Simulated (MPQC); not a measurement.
# SbHCl (SMILES [Cl][SbH]), run twice

Wanted: a single-point energy of SbHCl, ROB3LYP/3-21G.

The results are computed with MPQC 2.3.1.

### Step 1. The system as given

SbHCl: 3 atoms, total charge 0, spin state doublet. As SMILES, `[Cl][SbH]`. The coordinates come from a PBE0-D4/def2-TZVP relaxation.

Bond lengths: Cl1–Sb2 2.346 Å, Sb2–H3 1.717 Å. Angles: Cl1–Sb2–H3 93.4°.

### Step 2. First attempt

Input file mol.in:

```
molecule<Molecule>: (
  symmetry = auto
  unit = bohr
  { atoms geometry } = {
    Cl [ 2.70911137     0.67255353     1.54012679 ]
    Sb [ -1.18580314     1.19203924    -0.51457242 ]
    H  [ -1.54390624    -1.98704702    -1.05068773 ]
  }
)
basis<GaussianBasisSet>: (
  name = "3-21G"
  molecule = $:molecule
  basisdir = "."
  puream = yes
)
mpqc: (
  checkpoint = no
  savestate = no
  restart = no
  do_energy = yes
  do_gradient = no
  optimize = no
  mole<HSOSKS>: (
    molecule = $:molecule
    basis = $:basis
    total_charge = 0
    multiplicity = 2
    memory = 1000000000
    print_evals = yes
    maxiter = 2
    functional<StdDenFunctional>: ( name = "B3LYP" )
    integrator<RadialAngularIntegrator>: ( grid = medium )
  )
)
```

The basis set 3-21G is read from a file made from the Basis Set Exchange's data (not shown).

Command:

```
mpqc -o mol.out mol.in
```

Output:

```text
MPQC: Massively Parallel Quantum Chemistry
                                   Version 2.3.1

  Using IntegralV3 by default for molecular integrals evaluation

  Molecule: setting point group to cs

  HSOSSCF::init: total charge = 0

  Starting from core Hamiltonian guess

  Using symmetric orthogonalization.
  n(basis):            34    12
  Maximum orthogonalization residual = 3.07547
  Minimum orthogonalization residual = 0.044497
  docc = [ 25 9 ]
  socc = [ 0 1 ]

  Molecular formula HClSb

  MPQC options:
    matrixkit     = <ReplSCMatrixKit>
    restart       = no
    checkpoint    = no
    savestate     = no
    do_energy     = yes
    do_gradient   = no
    optimize      = no
    write_pdb     = no
    print_mole    = yes
    print_timings = yes

  SCF::compute: energy accuracy = 1.0000000e-06

  nuclear repulsion energy =  214.2596999458

  Beginning iterations.  Basis is 3-21G.
  WARNING: BeckeIntegrationWeight usually uses the atomic maximum
           probability radius, however this is not available for
           one of the atoms in your system. The Bragg radius will
           be used instead.
  Integrated electron density error = 0.002163752629
  iter     1 energy = -6743.0560948016 delta = 4.15484e-01
  Integrated electron density error = -0.000255208235
  iter     2 energy = -6746.7843229222 delta = 7.22099e-02

  A'
        1 -1068.04150    2.00000
        2 -159.56725    2.00000
        3 -148.93056    2.00000
        4 -148.92887    2.00000
        5 -100.40986    2.00000
        6  -31.49779    2.00000
        7  -27.00074    2.00000
        8  -26.99592    2.00000
        9  -19.36930    2.00000
       10  -19.36726    2.00000
       11  -19.36483    2.00000
       12   -9.06648    2.00000
       13   -6.82943    2.00000
       14   -6.82154    2.00000
       15   -5.24661    2.00000
       16   -3.72366    2.00000
       17   -3.71205    2.00000
       18   -1.37453    2.00000
       19   -1.36899    2.00000
       20   -1.36159    2.00000
       21   -0.68442    2.00000
       22   -0.52027    2.00000
       23   -0.32991    2.00000
       24   -0.24932    2.00000
       25   -0.18930    2.00000
       26   -0.02933    0.00000
       27    0.02764    0.00000
       28    0.23574    0.00000
       29    0.28346    0.00000
       30    0.28705    0.00000
       31    0.66405    0.00000
       32    0.70453    0.00000
       33    0.80943    0.00000
       34    0.96948    0.00000

  A"
        1 -148.92917    2.00000
        2  -26.99688    2.00000
        3  -19.36791    2.00000
        4  -19.36444    2.00000
        5   -6.82230    2.00000
        6   -3.71356    2.00000
        7   -1.36965    2.00000
        8   -1.35975    2.00000
        9   -0.21882    2.00000
       10   -0.14619    1.00000
       11    0.28990    0.00000
       12    0.70227    0.00000

  HOMO is    10  A" =  -0.146191
  LUMO is    26  A' =  -0.029334

  total scf energy = -6746.7843229222
ERROR: SC EXCEPTION RAISED:
terminate called after throwing an instance of 'sc::ToleranceExceeded'
```

Run time: 0.56 s. Hardware: 1 thread of Arm Neoverse V2, shared host.

### Step 3. Reading the log

The iterations ended before the threshold was met.

What is wrong: the iteration cap is too low for convergence. To mend it: raise the SCF iteration cap from 2.

### Step 4. Second attempt

mol.in: that of step 2 with these lines changed.

```diff
@@ -4,5 +4,5 @@
   { atoms geometry } = {
-    Cl [ 2.70911137     0.67255353     1.54012679 ]
-    Sb [ -1.18580314     1.19203924    -0.51457242 ]
-    H  [ -1.54390624    -1.98704702    -1.05068773 ]
+    Cl [ 2.70911137 0.67255353 1.54012679 ]
+    Sb [ -1.18580314 1.19203924 -0.51457242 ]
+    H  [ -1.54390624 -1.98704702 -1.05068773 ]
   }
@@ -29,3 +29,3 @@
     print_evals = yes
-    maxiter = 2
+    maxiter = 80
     functional<StdDenFunctional>: ( name = "B3LYP" )
```

The basis set 3-21G is read from a file made from the Basis Set Exchange's data (not shown).

Command:

```
mpqc -o mol.out mol.in
```

Output:

```text
MPQC: Massively Parallel Quantum Chemistry
[...]
  HSOSSCF::init: total charge = 0
[...]
  WARNING: BeckeIntegrationWeight usually uses the atomic maximum
           probability radius, however this is not available for
[...]
  Integrated electron density error = 0.002163752629
  iter     1 energy = -6743.0560948016 delta = 4.15484e-01
[...]
  Integrated electron density error = 0.000050606354
  iter    10 energy = -6746.8811146905 delta = 1.78890e-05
  Integrated electron density error = 0.000050609080
  iter    11 energy = -6746.8811147054 delta = 7.92993e-06
  Integrated electron density error = 0.000050610098
  iter    12 energy = -6746.8811147012 delta = 3.29626e-06
  Integrated electron density error = 0.000050610499
  iter    13 energy = -6746.8811147072 delta = 1.57136e-06
[...]
  LUMO is    26  A' =  -0.067180
  total scf energy = -6746.8811147072
Value of the MolecularEnergy: -6746.8811147072
[...]
        symmetry = cs
[...]
        nbasis = 46
[...]
```

It took 5.1 s on 1 thread of Arm Neoverse V2, shared host.

### Step 5. What came out

Level: ROB3LYP/3-21G.

```
    quantity           value
total energy  -6746.88111 Eh
```

What this shows: Relativity is left out although the molecule holds a heavy atom.
